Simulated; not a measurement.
**LiPaO2 (NaFeO2 type): which electronic and magnetic state is lowest**

Task: compare starts of the moments and shells of LiPaO2 (NaFeO2 type) at a fixed cell. This structure was made by substitution into a known type, so it needn't be the compound's stable form.

Program: an electronic-structure code. Level of theory: DFT PBE+U (U_eff = 3 eV on Pa 5f), scalar-relativistic, plane waves, PAW. These are calculated values, not measurements.

2 further runs of the same task are left out: 2 that didn't finish.

## Step 1: The structure to begin with

It takes space group R-3m (No. 166, trigonal). Conventional cell: a = 3.669 Å, b = 3.669 Å, c = 25.724 Å, α = 90.00°, β = 90.00°, γ = 120.00°. Around Li (site symmetry -3m) lie 6 Li at 3.67 Å and 6 O at 3.97 Å. Around Pa (site symmetry -3m) lie 6 O at 2.31 Å. O (site symmetry 3m) is surrounded by 3 Pa at 2.31 Å.

Structure file:

```cif
data_structure
_symmetry_space_group_name_H-M 'R-3m:H'
_symmetry_Int_Tables_number 166
_cell_length_a 3.6686
_cell_length_b 3.6686
_cell_length_c 25.7237
_cell_angle_alpha 90.000
_cell_angle_beta 90.000
_cell_angle_gamma 120.000
_cell_volume 299.82
loop_
_atom_site_label
_atom_site_type_symbol
_atom_site_symmetry_multiplicity
_atom_site_Wyckoff_symbol
_atom_site_fract_x
_atom_site_fract_y
_atom_site_fract_z
_atom_site_occupancy
Li1 Li 3 b 0.66667 0.33333 0.83333 1
Pa1 Pa 3 a 0.00000 0.00000 0.00000 1
O1 O 6 c 0.33333 0.66667 0.96372 1
```

An earlier run at PBE+U (U_eff = 3 eV on Pa 5f) left this cell at 24.985 Å³/atom and 0.00 GPa (10×10×10 mesh), no gap, moments in the atoms' spheres Pa 0.79 μB.

## Step 2: Carried from the relaxation

Input file input.yaml:

```yaml
crystal:
  lattice:
    - [1.834284551, 1.0590246793, 8.5745670173]
    - [-1.834284551, 1.0590246793, 8.5745670173]
    - [0.0, -2.1180493586, 8.5745670173]
  atoms:
    - { symbol: Li, position: [0.5, 0.5, 0.5] }
    - { symbol: Pa, position: [0.0, 0.0, 0.0], spin: 0.87 }
    - { symbol: O, position: [0.2970491736, 0.2970491736, 0.2970491736] }
    - { symbol: O, position: [0.7029508264, 0.7029508264, 0.7029508264] }
basis:
  ecutwfc: 420
  ecutrho_ratio: 4
kpoints:
  mp_grid: { grid: [6, 6, 6] }
hamiltonian:
  xc: pbe
  hubbard: { sites: [{ species: Pa, l: f, u_eff: 3.0 }] }
scf:
  occupations: { method: gaussian, width: 0.05 }
  lower_state_search: "off"
output:
  forces: true
  stress: true
  eigenvalues: true
  populations: true
  hubbard: { sites: [{ species: Pa, l: f }] }
magnetization:
  spin_polarized: true
checkpoint:
  read: start.run
  write: ck
  compress: false
  write_wavefunctions: false
  write_every: 100000
```

The run starts from a saved state of the same cell, the folder start.run.

The run is started by

```console
dft run input.yaml --threads 2 --pin off --max-ram 3072MiB --backend cpu --events-out ev --progress --plain --runs-dir out
```

Standard output, cut to the lines that bear on the results:

```text
Warning: checkpoint.read: spin seed differs: saved cffdb614ee44…, current e26e320d3080…; the loaded state replaces the seed-built initial guess (but the starting_ns of a DFT+U solve that opens without the state's occupation matrices), so the run may converge into the producing seed's [...]
Warning: RAYON_NUM_THREADS=2 ignored (pool sized by the plan → 2); use --threads N
[...]
Li: projections on atomic orbitals take those of the free atom 1s2 2s1, of charge +0.00 (hamiltonian.pseudopotentials.projection_atoms); the dataset's partial waves leave at most 8.9e-11 of an orbital's norm unspanned inside its sphere
Pa: projections on atomic orbitals take those of the free atom [Xe 4f14 5d10] 5f2 6s2 6p6 6d1 7s2, of charge +0.00 (hamiltonian.pseudopotentials.projection_atoms); the dataset's partial waves leave at most 6.5e-5 of an orbital's norm unspanned inside its sphere
[...]
[... band rows left out ...]
[...]
Occupation matrices written to <dir>
--- Löwdin populations: 4 sites ---
  site symbol       q [e]    m [muB]
     0     Li      2.8797    -0.0484
     1     Pa     11.9871     1.0465
     2      O      6.4953    -0.0268
     3      O      6.4953    -0.0268
  spilling = 0.005096 (of n_electrons = 28.000000)
--- Occupation matrices: 1 shell (run DFT+U table (all-electron-ortho-atomic); ε = 4.95e-4) ---
  Pa1 f_5F: site group D3d (-3m)
  Pa1 f_5F up     Tr n = 1.3844  λ = 0.033 0.033 0.051 0.072 0.072 0.137 0.986  [2× xz2 0.48 Eu(1.00) | x(x2-3y2) 1.00 A1u(1.00) | 2× z(x2-y2) 0.48 Eu(1.00) | y(3x2-y2) 0.69 A2u(1.00) | z3 0.69 A2u(1.00)]
  Pa1 f_5F dn     Tr n = 0.3678  λ = 0.009 0.031 0.031 0.049 0.063 0.063 0.121  [z3 0.72 A2u(1.00) | 2× xz2 0.48 Eu(1.00) | x(x2-3y2) 1.00 A1u(1.00) | 2× z(x2-y2) 0.48 Eu(1.00) | y(3x2-y2) 0.72 A2u(1.00)]
  Tr n, λ and their labels are of the run-group-symmetrised matrices; stabiliser: 12 of 24 elements of G0×{1,Θ} (closed), max defect 2.1e-15 at τ = 1.1e-4
```

Wall time 6 s (2 threads of Arm Neoverse V1, shared host); peak memory 0.5 GiB.

This gives: volume 24.985 Å³/atom, pressure -0.01 GPa, metallic, moments in the atoms' spheres Pa 0.79 μB.

The shells' filling, with natural orbitals sorted by occupation:

| shell | channel | electrons | over 0.8 | 0.2 to 0.8 | under 0.2 |
| --- | --- | --- | --- | --- | --- |
| Pa 5f (atom 2) | up | 1.38 | 1 | 0 | 6 |
| Pa 5f (atom 2) | down | 0.37 | 0 | 0 | 7 |

## Step 3: From atoms, symmetry kept, no search for lower states

Edit input.yaml of step 2 so:

```diff
@@ -7,3 +7,3 @@
     - { symbol: Li, position: [0.5, 0.5, 0.5] }
-    - { symbol: Pa, position: [0.0, 0.0, 0.0], spin: 0.87 }
+    - { symbol: Pa, position: [0.0, 0.0, 0.0], spin: 0.88 }
     - { symbol: O, position: [0.2970491736, 0.2970491736, 0.2970491736] }
@@ -29,7 +29 @@
   spin_polarized: true
-checkpoint:
-  read: start.run
-  write: ck
-  compress: false
-  write_wavefunctions: false
-  write_every: 100000
```

The run is started by

```console
dft run input.yaml --threads 2 --pin off --max-ram 3072MiB --backend cpu --events-out ev --progress --plain --runs-dir out
```

Standard output, cut to the lines that bear on the results:

```text
Warning: RAYON_NUM_THREADS=2 ignored (pool sized by the plan → 2); use --threads N
[...]
Li: projections on atomic orbitals take those of the free atom 1s2 2s1, of charge +0.00 (hamiltonian.pseudopotentials.projection_atoms); the dataset's partial waves leave at most 8.9e-11 of an orbital's norm unspanned inside its sphere
[...]
  Pa1 f_5F up     Tr n = 1.3844  λ = 0.033 0.033 0.051 0.072 0.072 0.137 0.986  [2× xz2 0.48 Eu(1.00) | x(x2-3y2) 1.00 A1u(1.00) | 2× z(x2-y2) 0.48 Eu(1.00) | y(3x2-y2) 0.69 A2u(1.00) | z3 0.69 A2u(1.00)]
  Pa1 f_5F dn     Tr n = 0.3678  λ = 0.009 0.031 0.031 0.049 0.063 0.063 0.121  [z3 0.72 A2u(1.00) | 2× xz2 0.48 Eu(1.00) | x(x2-3y2) 1.00 A1u(1.00) | 2× z(x2-y2) 0.48 Eu(1.00) | y(3x2-y2) 0.72 A2u(1.00)]
  Tr n, λ and their labels are of the run-group-symmetrised matrices; stabiliser: 12 of 24 elements of G0×{1,Θ} (closed), max defect 2.1e-15 at τ = 6.5e-4
```

Wall time 12 s (2 threads of Arm Neoverse V1, shared host); peak memory 0.49 GiB.

In short: volume 24.985 Å³/atom, pressure -0.01 GPa, a metal on this mesh, moments in the atoms' spheres Pa 0.79 μB.

How the shells are filled (orbitals counted by the eigenvalues of the occupation matrices):

| shell | channel | electrons | over 0.8 | 0.2 to 0.8 | under 0.2 |
| --- | --- | --- | --- | --- | --- |
| Pa 5f (atom 2) | up | 1.38 | 1 | 0 | 6 |
| Pa 5f (atom 2) | down | 0.37 | 0 | 0 | 7 |

## Step 4: From atoms, default search

Edit input.yaml of step 3 so:

```diff
@@ -20,3 +20,2 @@
   occupations: { method: gaussian, width: 0.05 }
-  lower_state_search: "off"
 output:
```

The run is started by

```console
dft run input.yaml --threads 2 --pin off --max-ram 3072MiB --backend cpu --events-out ev --progress --plain --runs-dir out
```

Standard output, cut to the lines that bear on the results:

```text
Warning: RAYON_NUM_THREADS=2 ignored (pool sized by the plan → 2); use --threads N
[...]
Li: projections on atomic orbitals take those of the free atom 1s2 2s1, of charge +0.00 (hamiltonian.pseudopotentials.projection_atoms); the dataset's partial waves leave at most 8.9e-11 of an orbital's norm unspanned inside its sphere
[...]
  Pa1 f_5F up     Tr n = 1.3844  λ = 0.033 0.033 0.051 0.072 0.072 0.137 0.986  [2× xz2 0.48 Eu(1.00) | x(x2-3y2) 1.00 A1u(1.00) | 2× z(x2-y2) 0.48 Eu(1.00) | y(3x2-y2) 0.69 A2u(1.00) | z3 0.69 A2u(1.00)]
  Pa1 f_5F dn     Tr n = 0.3678  λ = 0.009 0.031 0.031 0.049 0.063 0.063 0.121  [z3 0.72 A2u(1.00) | 2× xz2 0.48 Eu(1.00) | x(x2-3y2) 1.00 A1u(1.00) | 2× z(x2-y2) 0.48 Eu(1.00) | y(3x2-y2) 0.72 A2u(1.00)]
  Tr n, λ and their labels are of the run-group-symmetrised matrices; stabiliser: 12 of 24 elements of G0×{1,Θ} (closed), max defect 2.1e-15 at τ = 6.5e-4
```

It took 13 s on 2 threads of Arm Neoverse V1, shared host; peak memory 0.49 GiB.

Read off: volume 24.985 Å³/atom, pressure -0.01 GPa, no gap, moments in the atoms' spheres Pa 0.79 μB.

The shells' filling, with natural orbitals sorted by occupation:

| shell | channel | electrons | over 0.8 | 0.2 to 0.8 | under 0.2 |
| --- | --- | --- | --- | --- | --- |
| Pa 5f (atom 2) | up | 1.38 | 1 | 0 | 6 |
| Pa 5f (atom 2) | down | 0.37 | 0 | 0 | 7 |

## Step 5: From atoms, wider search

Edit input.yaml of step 4 so:

```diff
@@ -20,2 +20,3 @@
   occupations: { method: gaussian, width: 0.05 }
+  lower_state_search: standard
 output:
```

The run is started by

```console
dft run input.yaml --threads 2 --pin off --max-ram 3072MiB --backend cpu --events-out ev --progress --plain --runs-dir out
```

Standard output, cut to the lines that bear on the results:

```text
Warning: RAYON_NUM_THREADS=2 ignored (pool sized by the plan → 2); use --threads N
[...]
Li: projections on atomic orbitals take those of the free atom 1s2 2s1, of charge +0.00 (hamiltonian.pseudopotentials.projection_atoms); the dataset's partial waves leave at most 8.9e-11 of an orbital's norm unspanned inside its sphere
[...]
  Pa1 f_5F up     Tr n = 1.3844  λ = 0.033 0.033 0.051 0.072 0.072 0.137 0.986  [2× xz2 0.48 Eu(1.00) | x(x2-3y2) 1.00 A1u(1.00) | 2× z(x2-y2) 0.48 Eu(1.00) | y(3x2-y2) 0.69 A2u(1.00) | z3 0.69 A2u(1.00)]
  Pa1 f_5F dn     Tr n = 0.3678  λ = 0.009 0.031 0.031 0.049 0.063 0.063 0.121  [z3 0.72 A2u(1.00) | 2× xz2 0.48 Eu(1.00) | x(x2-3y2) 1.00 A1u(1.00) | 2× z(x2-y2) 0.48 Eu(1.00) | y(3x2-y2) 0.72 A2u(1.00)]
  Tr n, λ and their labels are of the run-group-symmetrised matrices; stabiliser: 12 of 24 elements of G0×{1,Θ} (closed), max defect 2.1e-15 at τ = 6.5e-4
```

Wall time 13 s (2 threads of Arm Neoverse V1, shared host); peak memory 0.5 GiB.

This gives: volume 24.985 Å³/atom, pressure -0.01 GPa, a metal on this mesh, moments in the atoms' spheres Pa 0.79 μB.

The shells' filling, with natural orbitals sorted by occupation:

| shell | channel | electrons | over 0.8 | 0.2 to 0.8 | under 0.2 |
| --- | --- | --- | --- | --- | --- |
| Pa 5f (atom 2) | up | 1.38 | 1 | 0 | 6 |
| Pa 5f (atom 2) | down | 0.37 | 0 | 0 | 7 |

## Step 6: The starts side by side

Energies have the smearing extrapolated to zero.

| start | above the lowest (meV/atom) | gap (eV) | pressure (GPa) | moments in spheres (μB) |
| --- | --- | --- | --- | --- |
| carried from the relaxation | 0.0 | metal | -0.01 | Pa 0.79 |
| from atoms, symmetry kept, no search for lower states | 0.0 | metal | -0.01 | Pa 0.79 |
| from atoms, default search | 0.0 | metal | -0.01 | Pa 0.79 |
| from atoms, wider search | 0.0 | metal | -0.01 | Pa 0.79 |

[end of part 1 of 3]
